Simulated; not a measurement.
# PH2 (SMILES [PH2]): UB2PLYP/3-21G

Aim: the electronic atomisation energy of PH2 at UB2PLYP/3-21G, from 3 runs. 

The results are computed with an electronic-structure code.

46 further runs of the same task are left out: 46 set aside as unsound or not needed.

### 1 Starting point

The species is PH2 (3 atoms), meant as a doublet with charge 0. As SMILES, `[PH2]`. Geometry: relaxed at GFN2-xTB.

Bond lengths: P1–H2 1.392 Å, P1–H3 1.392 Å. Angles: H2–P1–H3 91.4°.

### 2 The energy at UB2PLYP/3-21G

Contents of in.yaml:

```yaml
crystal:
  periodic: [false, false, false]
  atoms:
    - symbol: P
      position_ang: [0.514470, -0.302750, 0.252680]
    - symbol: H
      position_ang: [0.111510, 1.027360, 0.172420]
    - symbol: H
      position_ang: [-0.625980, -0.724620, -0.425100]
basis:
  gaussian:
    orbitals: 3-21G.json
magnetization:
  spin_polarized: true
  initial_magnetization: 1
hamiltonian:
  xc: {name: B2PLYP}
correlation:
  frozen_orbitals: {H: 0, P: 5}
accuracy: high
```

The basis set 3-21G is read from a file made from the Basis Set Exchange's data (not shown).

On the command line:

```
$ dft run in.yaml --threads 1 --pin off --max-ram 2610MiB --events-out events.jsonl --progress --plain --runs-dir runs
```

The log of the run:

```text
Warning: RAYON_NUM_THREADS=1 ignored (pool sized by the plan → 1); use --threads N
Functional definition: B2PLYP
  name "B2PLYP"
  parameter a = 0.53
  parameter c = 0.27
  exchange = (1 - a)*b88_x + a*exact_x
  correlation = (1 - c)*lyp_c + c*(mp2_os + mp2_ss)
323 factors; integrals over basis functions are off by at most 2.1e-9 eV
mean field evaluation 1: about -9267.3333 eV, gradient 3.5e0 eV
mean field evaluation 2: about -9267.3279 eV, gradient 3.5e0 eV
mean field evaluation 4: about -9267.4409 eV, gradient 3.1e-1 eV
mean field evaluation 8: about -9267.4422 eV, gradient 6.1e-3 eV
mean field evaluation 16: about -9267.4422 eV, gradient 2.6e-7 eV
mean field -9267.44216818 eV, -340.5722179826 hartree, gradient 4.1e-8 eV, S^2 0.753054; 0 other end points of the search recorded, 0 dependent functions left out
5 core orbitals not correlated: weight in the atoms' cores, before any rotation towards them, 1.000 or more for the frozen orbitals, at most 0.000 for the correlated occupied ones
reference -9267.44218316 eV, -340.5722185331 hartree; 4, 3 occupied and 8, 9 virtual orbitals, 323 factors
second order -1.65546064 eV of doubles, -0.00000000 eV of singles
Total energy: -9267.88915753 eV, -340.5886445384 hartree
```

Run time: 0.99 s. Hardware: 1 thread of Arm Neoverse V1, shared host; peak memory 0.1 GiB.

### 3 The H atom, same level

Contents of run.yaml:

```yaml
basis:
  gaussian:
    orbitals: 3-21G.json
crystal:
  periodic: [false, false, false]
  atoms:
    - {symbol: H, position_ang: [0.000000, 0.000000, 0.000000]}
magnetization:
  spin_polarized: true
  initial_magnetization: 1
hamiltonian:
  xc: {name: B2PLYP}
correlation:
  frozen_orbitals: {H: 0}
accuracy: high
```

The basis set 3-21G is read from a file made from the Basis Set Exchange's data (not shown).

Run the same way, it converges to -0.49431 Eh (log not shown).

### 4 The P atom

Contents of input.yaml:

```yaml
crystal:
  periodic: [false, false, false]
  atoms:
    - {symbol: P, position_ang: [0.000000, 0.000000, 0.000000]}
basis:
  gaussian:
    orbitals: 3-21G.json
magnetization:
  spin_polarized: true
  initial_magnetization: 3
hamiltonian:
  xc: {name: B2PLYP}
correlation:
  frozen_orbitals: {P: 5}
accuracy: high
```

The basis set 3-21G is read from a file made from the Basis Set Exchange's data (not shown).

Run the same way, it converges to -339.39712 Eh (log not shown).

### 5 What came out

Level: UB2PLYP/3-21G, 5 core orbitals frozen.

| quantity | value |
| --- | --- |
| molecule: total energy | -340.58864 Eh |
| molecule: ⟨S²⟩ | 0.753 |
| H atom: total energy | -0.49431 Eh |
| H atom: ⟨S²⟩ | 0.750 |
| P atom: total energy | -339.39712 Eh |
| P atom: ⟨S²⟩ | 3.750 |
| electronic atomisation energy | 5.521 eV |

Taking the molecule apart into free atoms costs 5.52 eV (533 kJ/mol), before zero-point energy and without spin-orbit coupling. The basis has no polarisation functions, which makes bonds too weak.
